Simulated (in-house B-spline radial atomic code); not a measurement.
# Bk⁵⁷⁺: excited configurations in jj coupling

Aim: the energies of several excited configurations of Bk⁵⁷⁺ above a reference configuration, each from its own self-consistent run.

Program: in-house B-spline radial atomic code version 1. Level of theory: Dirac-Hartree-Fock, average of configuration, Fermi nucleus, basis-set limit. These are calculated values, not measurements, unless marked.

### Step 1. Starting point

- element: berkelium (Z = 97)
- charge: +57
- electrons: 40
- configuration: 1s2 2s2 2p6 3s2 3p6 3d10 4s2 4p6 4d-4
- Hamiltonian: Dirac-Coulomb
- nucleus: Fermi, rms radius 5.815 fm

In configurations, a minus sign after the shell means j = l − 1/2 and a plus sign j = l + 1/2; the count of electrons follows.

Settings of the run:

```ini
Z = 97
electrons = 40.0
configuration = 1s2 2s2 2p6 3s2 3p6 3d10 4s2 4p6 4d-4
hamiltonian = dirac
method = hf
spin_polarised = False
nucleus = fermi
rms_radius = 5.815319278795736
mass_number = 247
atomic_mass = 247.070305889
speed_of_light = 137.035999084
```

From the earlier run of the reference: total energy -29666.191761 hartree. Levels, eight at most:

```csv
orbital,occupation,energy (eV),<r> (bohr)
3p1/2,2,-9288.46,0.1256
3p3/2,4,-8072.21,0.1439
3d3/2,4,-7479.07,0.1236
3d5/2,6,-7230.06,0.1292
4s1/2,2,-4479.59,0.2721
4p1/2,2,-4309.16,0.2672
4p3/2,4,-3886.76,0.2946
4d3/2,4,-3634.22,0.2815
```

### Step 2. Run with 1s2 2s2 2p6 3s2 3p6 3d10 4s2 4p6 4d-3 6f-1

The settings differ from step 1 so:

```diff
@@ -2,3 +2,3 @@
 electrons = 40.0
-configuration = 1s2 2s2 2p6 3s2 3p6 3d10 4s2 4p6 4d-4
+configuration = 1s2 2s2 2p6 3s2 3p6 3d10 4s2 4p6 4d-3 6f-1
 hamiltonian = dirac
```

Main fields of the result record, rounded:

```text
{
  "status": "converged",
  "scf [iteration, energy, orbital gradient]": [
    [1, -29407.8116086, 14.9],
    [2, -29579.9570668, 1.84],
    [3, -29582.4215203, 0.801],
    [4, -29582.8895818, 0.348],
    [5, -29582.9970448, 0.0459],
    [6, -29582.9989286, 0.000249],
    [7, -29582.9989287, 8.7e-06],
    [8, -29582.9989287, 1.87e-07]
  ],
  "energy [hartree]": {"total": -29582.9989287, "kinetic": 37927.1442425, "nuclear": -72612.9644354, "coulomb": 5483.52597373, "exact_exchange": -380.704709494},
  "breit [hartree]": {"gaunt": 49.29488, "retardation": -5.040438, "frequency_dependence": -1.304207},
  "qed [hartree]": {"self_energy": 42.81712, "uehling": -11.62468, "wichmann_kroll": 0.655367},
  "recoil [hartree]": 0.03845377,
  "total_with_corrections [hartree]": -29508.1624436,
  "orbitals [hartree, bohr; first row names the columns]": [
    ["name", "occ", "eps", "<r>"],
    ["1s1/2", 2.0, -4990.2633, 0.012602],
    ["2s1/2", 2.0, -1054.3909, 0.051967],
    ["2p1/2", 2.0, -1022.0249, 0.041801],
    ["2p3/2", 4.0, -837.78252, 0.052657],
    ["3s1/2", 2.0, -357.86235, 0.13404],
    ["3p1/2", 2.0, -343.44964, 0.12548],
    ["3p3/2", 4.0, -298.6884, 0.14375],
    ["3d3/2", 4.0, -276.91286, 0.12367],
    ["3d5/2", 6.0, -267.81282, 0.12907],
    ["4s1/2", 2.0, -166.07271, 0.27138],
    ["4p1/2", 2.0, -159.64491, 0.26646],
    ["4p3/2", 4.0, -144.2358, 0.29357],
    ["4d3/2", 3.0, -135.02836, 0.2802],
    ["6f5/2", 1.0, -50.319727, 0.76038]
  ],
  "sum_r [bohr^k]": {"-1": 748.8122, "1": 6.637433, "2": 2.031868},
  "energy_minus_base [hartree]": 83.1928327,
  "energy_minus_base_with_corrections [hartree]": 83.0752458
}
```

Run time: 0.73 s. Hardware: 1 thread, shared host.

energy_minus_base is the energy less that of the reference run.

Radial density 4πr²n(r) and radial functions P(r) = rR(r):

```csv
r (bohr),4πr²n,4d3/2,6f5/2
0.00126,40.52,0.0004,0.0000
0.00189,63.87,0.0010,0.0000
0.00283,94.36,0.0025,0.0000
0.00423,127.2,0.0062,0.0000
0.00633,151.2,0.0158,0.0001
0.00946,153.2,0.0401,0.0005
0.0142,138.1,0.1012,0.0020
0.0212,143.0,0.2403,0.0077
0.0317,180.5,0.5221,0.0281
0.0474,177.9,0.9686,0.0932
0.0709,145.7,1.3676,0.2653
0.106,174.1,1.0810,0.5881
0.159,109.0,-0.4229,0.8420
0.237,63.26,-2.0074,0.3249
0.355,35.12,-1.7275,-0.8870
0.531,2.147,-0.4662,-0.2410
0.795,2.051,-0.0274,1.4300
1.19,0.3207,-0.0002,0.5663
1.78,0.0004732,0.0000,0.0217
2.66,5.821e-10,0.0000,0.0000
```

On the record's full grid the radial density has clear maxima near r = 0.0077, 0.039, 0.11, 0.80 bohr.

### Step 3. 1s2 2s2 2p6 3s2 3p6 3d10 4s2 4p-1 4p+4 4d-2 4d+2 5s1

The settings differ from step 2 so:

```diff
@@ -2,3 +2,3 @@
 electrons = 40.0
-configuration = 1s2 2s2 2p6 3s2 3p6 3d10 4s2 4p6 4d-3 6f-1
+configuration = 1s2 2s2 2p6 3s2 3p6 3d10 4s2 4p-1 4p+4 4d-2 4d+2 5s1
 hamiltonian = dirac
```

Results of the run:

```text
{
  "status": "converged",
  "scf [iteration, energy, orbital gradient]": [
    [1, -29422.2798489, 15.0],
    [2, -29592.69168, 1.84],
    [3, -29595.7086196, 0.786],
    [4, -29596.2653549, 0.336],
    [5, -29596.387636, 0.0486],
    [6, -29596.3902969, 0.000338],
    [7, -29596.390297, 3.69e-06],
    [8, -29596.390297, 4.56e-08]
  ],
  "energy [hartree]": {"total": -29596.390297, "kinetic": 37907.3825854, "nuclear": -72626.847836, "coulomb": 5498.57379455, "exact_exchange": -375.498840948},
  "breit [hartree]": {"gaunt": 49.08682, "retardation": -5.034328, "frequency_dependence": -1.314181},
  "qed [hartree]": {"self_energy": 42.88198, "uehling": -11.63819, "wichmann_kroll": 0.6558903},
  "recoil [hartree]": 0.03862494,
  "total_with_corrections [hartree]": -29521.7136874,
  "orbitals [hartree, bohr; first row names the columns]": [
    ["name", "occ", "eps", "<r>"],
    ["1s1/2", 2.0, -4990.1396, 0.012602],
    ["2s1/2", 2.0, -1053.9167, 0.051961],
    ["2p1/2", 2.0, -1021.3557, 0.041801],
    ["2p3/2", 4.0, -837.36619, 0.052656],
    ["3s1/2", 2.0, -357.36487, 0.13402],
    ["3p1/2", 2.0, -342.74103, 0.12562],
    ["3p3/2", 4.0, -298.20385, 0.14377],
    ["3d3/2", 4.0, -276.20541, 0.1237],
    ["3d5/2", 6.0, -267.40349, 0.12905],
    ["4s1/2", 2.0, -165.40704, 0.27142],
    ["4p1/2", 1.0, -158.97527, 0.26633],
    ["4p3/2", 4.0, -143.9139, 0.29363],
    ["4d3/2", 2.0, -134.18333, 0.28044],
    ["4d5/2", 2.0, -131.49422, 0.28769],
    ["5s1/2", 1.0, -93.956573, 0.46608]
  ],
  "sum_r [bohr^k]": {"-1": 748.9557, "1": 6.372806, "2": 1.63769},
  "energy_minus_base [hartree]": 69.8014644,
  "energy_minus_base_with_corrections [hartree]": 69.524002
}
```

Wall time 0.65 s (1 thread, shared host).

### Step 4. Run with 1s2 2s2 2p6 3s2 3p6 3d10 4s2 4p6 4d+3 6s1

The settings differ from step 3 so:

```diff
@@ -2,3 +2,3 @@
 electrons = 40.0
-configuration = 1s2 2s2 2p6 3s2 3p6 3d10 4s2 4p-1 4p+4 4d-2 4d+2 5s1
+configuration = 1s2 2s2 2p6 3s2 3p6 3d10 4s2 4p6 4d+3 6s1
 hamiltonian = dirac
```

Results of the run:

```text
{
  "status": "converged",
  "scf [iteration, energy, orbital gradient]": [
    [1, -29409.5885636, 14.6],
    [2, -29581.9570915, 1.82],
    [3, -29584.5952308, 0.787],
    [4, -29585.0926264, 0.341],
    [5, -29585.2054477, 0.0449],
    [6, -29585.2075544, 0.00027],
    [7, -29585.2075545, 7.14e-06],
    [8, -29585.2075545, 7.37e-08]
  ],
  "energy [hartree]": {"total": -29585.2075545, "kinetic": 37923.3426007, "nuclear": -72604.9433233, "coulomb": 5475.72805083, "exact_exchange": -379.3348827},
  "breit [hartree]": {"gaunt": 49.19107, "retardation": -5.044062, "frequency_dependence": -1.310541},
  "qed [hartree]": {"self_energy": 42.88683, "uehling": -11.63868, "wichmann_kroll": 0.6561029},
  "recoil [hartree]": 0.03849036,
  "total_with_corrections [hartree]": -29510.4283476,
  "orbitals [hartree, bohr; first row names the columns]": [
    ["name", "occ", "eps", "<r>"],
    ["1s1/2", 2.0, -4990.5242, 0.012602],
    ["2s1/2", 2.0, -1054.6697, 0.051964],
    ["2p1/2", 2.0, -1022.0699, 0.041792],
    ["2p3/2", 4.0, -838.19616, 0.052658],
    ["3s1/2", 2.0, -358.06024, 0.13401],
    ["3p1/2", 2.0, -343.55079, 0.12545],
    ["3p3/2", 4.0, -298.90817, 0.14376],
    ["3d3/2", 4.0, -276.77325, 0.12371],
    ["3d5/2", 6.0, -268.19334, 0.129],
    ["4s1/2", 2.0, -166.1589, 0.27121],
    ["4p1/2", 2.0, -158.95174, 0.26639],
    ["4p3/2", 4.0, -144.63787, 0.29324],
    ["4d5/2", 3.0, -132.11802, 0.28737],
    ["6s1/2", 1.0, -61.267505, 0.7126]
  ],
  "sum_r [bohr^k]": {"-1": 748.7298, "1": 6.608985, "2": 1.954207},
  "energy_minus_base [hartree]": 80.984207,
  "energy_minus_base_with_corrections [hartree]": 80.8093418
}
```

It took 0.55 s on 1 thread, shared host.

### Step 5. 1s2 2s2 2p6 3s2 3p6 3d-4 3d+5 4s2 4p6 4d-3 4d+1 6g-1

The settings differ from step 4 so:

```diff
@@ -2,3 +2,3 @@
 electrons = 40.0
-configuration = 1s2 2s2 2p6 3s2 3p6 3d10 4s2 4p6 4d+3 6s1
+configuration = 1s2 2s2 2p6 3s2 3p6 3d-4 3d+5 4s2 4p6 4d-3 4d+1 6g-1
 hamiltonian = dirac
```

Results of the run:

```text
{
  "status": "converged",
  "scf [iteration, energy, orbital gradient]": [
    [1, -29272.5068459, 15.2],
    [2, -29442.8138516, 1.74],
    [3, -29445.2842229, 0.755],
    [4, -29445.7530144, 0.327],
    [5, -29445.8605138, 0.0444],
    [6, -29445.8624027, 0.000327],
    [7, -29445.8624027, 6.22e-06],
    [8, -29445.8624027, 7.97e-08]
  ],
  "energy [hartree]": {"total": -29445.8624027, "kinetic": 37797.3217247, "nuclear": -72260.2692558, "coulomb": 5388.10330356, "exact_exchange": -371.018175252},
  "breit [hartree]": {"gaunt": 49.03242, "retardation": -5.009362, "frequency_dependence": -1.30276},
  "qed [hartree]": {"self_energy": 42.82903, "uehling": -11.62953, "wichmann_kroll": 0.6556401},
  "recoil [hartree]": 0.03848429,
  "total_with_corrections [hartree]": -29371.2484891,
  "orbitals [hartree, bohr; first row names the columns]": [
    ["name", "occ", "eps", "<r>"],
    ["1s1/2", 2.0, -4993.985, 0.012602],
    ["2s1/2", 2.0, -1058.0262, 0.051951],
    ["2p1/2", 2.0, -1025.7679, 0.041793],
    ["2p3/2", 4.0, -841.32988, 0.052626],
    ["3s1/2", 2.0, -360.11045, 0.13371],
    ["3p1/2", 2.0, -345.95252, 0.12511],
    ["3p3/2", 4.0, -300.65555, 0.14331],
    ["3d3/2", 4.0, -279.53282, 0.12313],
    ["3d5/2", 5.0, -270.37207, 0.12846],
    ["4s1/2", 2.0, -166.91146, 0.27031],
    ["4p1/2", 2.0, -160.48039, 0.26523],
    ["4p3/2", 4.0, -145.03009, 0.29224],
    ["4d3/2", 3.0, -135.80345, 0.27855],
    ["4d5/2", 1.0, -132.68489, 0.28615],
    ["6g7/2", 1.0, -48.16072, 0.72605]
  ],
  "sum_r [bohr^k]": {"-1": 745.1762, "1": 6.736773, "2": 2.033695},
  "energy_minus_base [hartree]": 220.329359,
  "energy_minus_base_with_corrections [hartree]": 219.9892
}
```

Run time: 0.77 s. Hardware: 1 thread, shared host.

### Step 6. Configuration 1s2 2s2 2p6 3s2 3p6 3d10 4s2 4p-2 4p+3 4d-4 6g-1

The settings differ from step 5 so:

```diff
@@ -2,3 +2,3 @@
 electrons = 40.0
-configuration = 1s2 2s2 2p6 3s2 3p6 3d-4 3d+5 4s2 4p6 4d-3 4d+1 6g-1
+configuration = 1s2 2s2 2p6 3s2 3p6 3d10 4s2 4p-2 4p+3 4d-4 6g-1
 hamiltonian = dirac
```

Results of the run:

```text
{
  "status": "converged",
  "scf [iteration, energy, orbital gradient]": [
    [1, -29397.4110586, 14.3],
    [2, -29568.4663004, 1.63],
    [3, -29570.9020316, 0.704],
    [4, -29571.3637862, 0.306],
    [5, -29571.4698199, 0.0385],
    [6, -29571.471663, 0.000325],
    [7, -29571.4716631, 8.73e-06],
    [8, -29571.4716631, 1.46e-07]
  ],
  "energy [hartree]": {"total": -29571.4716631, "kinetic": 37914.0025976, "nuclear": -72592.9344245, "coulomb": 5488.06725612, "exact_exchange": -380.607092271},
  "breit [hartree]": {"gaunt": 49.22763, "retardation": -5.020873, "frequency_dependence": -1.28269},
  "qed [hartree]": {"self_energy": 42.78354, "uehling": -11.6246, "wichmann_kroll": 0.6553326},
  "recoil [hartree]": 0.03842546,
  "total_with_corrections [hartree]": -29496.6949006,
  "orbitals [hartree, bohr; first row names the columns]": [
    ["name", "occ", "eps", "<r>"],
    ["1s1/2", 2.0, -4990.3791, 0.012602],
    ["2s1/2", 2.0, -1054.2723, 0.051965],
    ["2p1/2", 2.0, -1022.0173, 0.0418],
    ["2p3/2", 4.0, -837.61026, 0.05266],
    ["3s1/2", 2.0, -357.69377, 0.13406],
    ["3p1/2", 2.0, -343.32506, 0.12549],
    ["3p3/2", 4.0, -298.48018, 0.14391],
    ["3d3/2", 4.0, -276.8405, 0.1235],
    ["3d5/2", 6.0, -267.64207, 0.12907],
    ["4s1/2", 2.0, -165.7665, 0.27139],
    ["4p1/2", 2.0, -159.71973, 0.26645],
    ["4p3/2", 3.0, -144.12907, 0.29349],
    ["4d3/2", 4.0, -134.90554, 0.2804],
    ["6g7/2", 1.0, -48.078424, 0.72796]
  ],
  "sum_r [bohr^k]": {"-1": 748.6057, "1": 6.592226, "2": 1.966919},
  "energy_minus_base [hartree]": 94.7200983,
  "energy_minus_base_with_corrections [hartree]": 94.5427889
}
```

Wall time 0.63 s (1 thread, shared host).

### Step 7. Run with 1s2 2s2 2p6 3s2 3p6 3d10 4s2 4p6 4d-2 4d+2

The settings differ from step 6 so:

```diff
@@ -2,3 +2,3 @@
 electrons = 40.0
-configuration = 1s2 2s2 2p6 3s2 3p6 3d10 4s2 4p-2 4p+3 4d-4 6g-1
+configuration = 1s2 2s2 2p6 3s2 3p6 3d10 4s2 4p6 4d-2 4d+2
 hamiltonian = dirac
```

Results of the run:

```text
{
  "status": "converged",
  "scf [iteration, energy, orbital gradient]": [
    [1, -29487.9787519, 14.4],
    [2, -29656.7829283, 1.83],
    [3, -29659.6662905, 0.783],
    [4, -29660.2017513, 0.335],
    [5, -29660.3205418, 0.0481],
    [6, -29660.3230075, 0.000311],
    [7, -29660.3230076, 6.71e-06],
    [8, -29660.3230076, 7.18e-08]
  ],
  "energy [hartree]": {"total": -29660.3230076, "kinetic": 37997.1483312, "nuclear": -72832.4806517, "coulomb": 5556.39994362, "exact_exchange": -381.390630743},
  "breit [hartree]": {"gaunt": 49.33222, "retardation": -5.059098, "frequency_dependence": -1.307348},
  "qed [hartree]": {"self_energy": 42.82224, "uehling": -11.62297, "wichmann_kroll": 0.6552698},
  "recoil [hartree]": 0.03845362,
  "total_with_corrections [hartree]": -29585.4642433,
  "orbitals [hartree, bohr; first row names the columns]": [
    ["name", "occ", "eps", "<r>"],
    ["1s1/2", 2.0, -4987.9701, 0.012602],
    ["2s1/2", 2.0, -1052.143, 0.051972],
    ["2p1/2", 2.0, -1019.6516, 0.041802],
    ["2p3/2", 4.0, -835.61471, 0.052667],
    ["3s1/2", 2.0, -355.93331, 0.13412],
    ["3p1/2", 2.0, -341.44633, 0.12555],
    ["3p3/2", 4.0, -296.81979, 0.14389],
    ["3d3/2", 4.0, -274.79918, 0.12381],
    ["3d5/2", 6.0, -265.97636, 0.12917],
    ["4s1/2", 2.0, -164.69917, 0.27204],
    ["4p1/2", 2.0, -157.93198, 0.2672],
    ["4p3/2", 4.0, -143.13649, 0.29436],
    ["4d3/2", 2.0, -133.56494, 0.28127],
    ["4d5/2", 2.0, -130.647, 0.28872]
  ],
  "sum_r [bohr^k]": {"-1": 751.0752, "1": 6.1845, "2": 1.481906},
  "energy_minus_base [hartree]": 5.86875384,
  "energy_minus_base_with_corrections [hartree]": 5.77344617
}
```

Wall time 0.57 s (1 thread, shared host).

### Step 8. 1s2 2s2 2p6 3s2 3p6 3d10 4s2 4p6 4d-1 4d+3

The settings differ from step 7 so:

```diff
@@ -2,3 +2,3 @@
 electrons = 40.0
-configuration = 1s2 2s2 2p6 3s2 3p6 3d10 4s2 4p6 4d-2 4d+2
+configuration = 1s2 2s2 2p6 3s2 3p6 3d10 4s2 4p6 4d-1 4d+3
 hamiltonian = dirac
```

Results of the run:

```text
{
  "status": "converged",
  "scf [iteration, energy, orbital gradient]": [
    [1, -29484.7828295, 14.4],
    [2, -29653.9234358, 1.82],
    [3, -29656.8077359, 0.778],
    [4, -29657.3434761, 0.333],
    [5, -29657.462349, 0.047],
    [6, -29657.4648154, 0.000291],
    [7, -29657.4648155, 6.37e-06],
    [8, -29657.4648155, 6.38e-08]
  ],
  "energy [hartree]": {"total": -29657.4648155, "kinetic": 37988.3309472, "nuclear": -72817.8122466, "coulomb": 5553.5520605, "exact_exchange": -381.535576542},
  "breit [hartree]": {"gaunt": 49.28885, "retardation": -5.058976, "frequency_dependence": -1.309648},
  "qed [hartree]": {"self_energy": 42.82911, "uehling": -11.62315, "wichmann_kroll": 0.6552793},
  "recoil [hartree]": 0.03844987,
  "total_with_corrections [hartree]": -29582.6448969,
  "orbitals [hartree, bohr; first row names the columns]": [
    ["name", "occ", "eps", "<r>"],
    ["1s1/2", 2.0, -4988.1235, 0.012602],
    ["2s1/2", 2.0, -1052.2626, 0.051971],
    ["2p1/2", 2.0, -1019.7057, 0.041798],
    ["2p3/2", 4.0, -835.78281, 0.052666],
    ["3s1/2", 2.0, -356.00676, 0.13411],
    ["3p1/2", 2.0, -341.49636, 0.12554],
    ["3p3/2", 4.0, -296.90484, 0.1439],
    ["3d3/2", 4.0, -274.77281, 0.12382],
    ["3d5/2", 6.0, -266.114, 0.12914],
    ["4s1/2", 2.0, -164.73745, 0.27201],
    ["4p1/2", 2.0, -157.71806, 0.26719],
    ["4p3/2", 4.0, -143.2865, 0.29426],
    ["4d3/2", 1.0, -133.56912, 0.28122],
    ["4d5/2", 3.0, -130.70213, 0.28865]
  ],
  "sum_r [bohr^k]": {"-1": 750.924, "1": 6.191054, "2": 1.486058},
  "energy_minus_base [hartree]": 8.72694593,
  "energy_minus_base_with_corrections [hartree]": 8.59279251
}
```

Run time: 0.6 s. Hardware: 1 thread, shared host.

### Step 9. Energies above the reference

| net move | configuration | energy above the reference (eV) | with Breit, QED, recoil (eV) | largest <r> (bohr) |
| --- | --- | --- | --- | --- |
| 2×4d3/2 → 2×4d5/2 | 1s2 2s2 2p6 3s2 3p6 3d10 4s2 4p6 4d-2 4d+2 | 159.70 | 157.10 | 0.294 |
| 3×4d3/2 → 3×4d5/2 | 1s2 2s2 2p6 3s2 3p6 3d10 4s2 4p6 4d-1 4d+3 | 237.47 | 233.82 | 0.294 |
| 2×4d3/2, 4p1/2 → 2×4d5/2, 5s | 1s2 2s2 2p6 3s2 3p6 3d10 4s2 4p-1 4p+4 4d-2 4d+2 5s1 | 1899.39 | 1891.84 | 0.466 |
| 4×4d3/2 → 3×4d5/2, 6s | 1s2 2s2 2p6 3s2 3p6 3d10 4s2 4p6 4d+3 6s1 | 2203.69 | 2198.93 | 0.713 |
| 4d3/2 → 6f5/2 | 1s2 2s2 2p6 3s2 3p6 3d10 4s2 4p6 4d-3 6f-1 | 2263.79 | 2260.59 | 0.760 |
| 4p3/2 → 6g7/2 | 1s2 2s2 2p6 3s2 3p6 3d10 4s2 4p-2 4p+3 4d-4 6g-1 | 2577.47 | 2572.64 | 0.728 |
| 3d5/2, 4d3/2 → 4d5/2, 6g7/2 | 1s2 2s2 2p6 3s2 3p6 3d-4 3d+5 4s2 4p6 4d-3 4d+1 6g-1 | 5995.47 | 5986.21 | 0.726 |

**Reading.** The lowest of them is 2×4d3/2 → 2×4d5/2 at 159.70 eV and the highest 3d5/2, 4d3/2 → 4d5/2, 6g7/2 at 5995.47 eV. 1 of them lies more than 2 % above the ionisation threshold that Koopmans' theorem gives (3634.22 eV), where such states can decay by emitting an electron. Two partly filled shells share a symmetry and can mix in the average, which may lower the energy, for: 3d5/2, 4d3/2 → 4d5/2, 6g7/2. These are averages over configurations, without correlation, not spectroscopic levels.
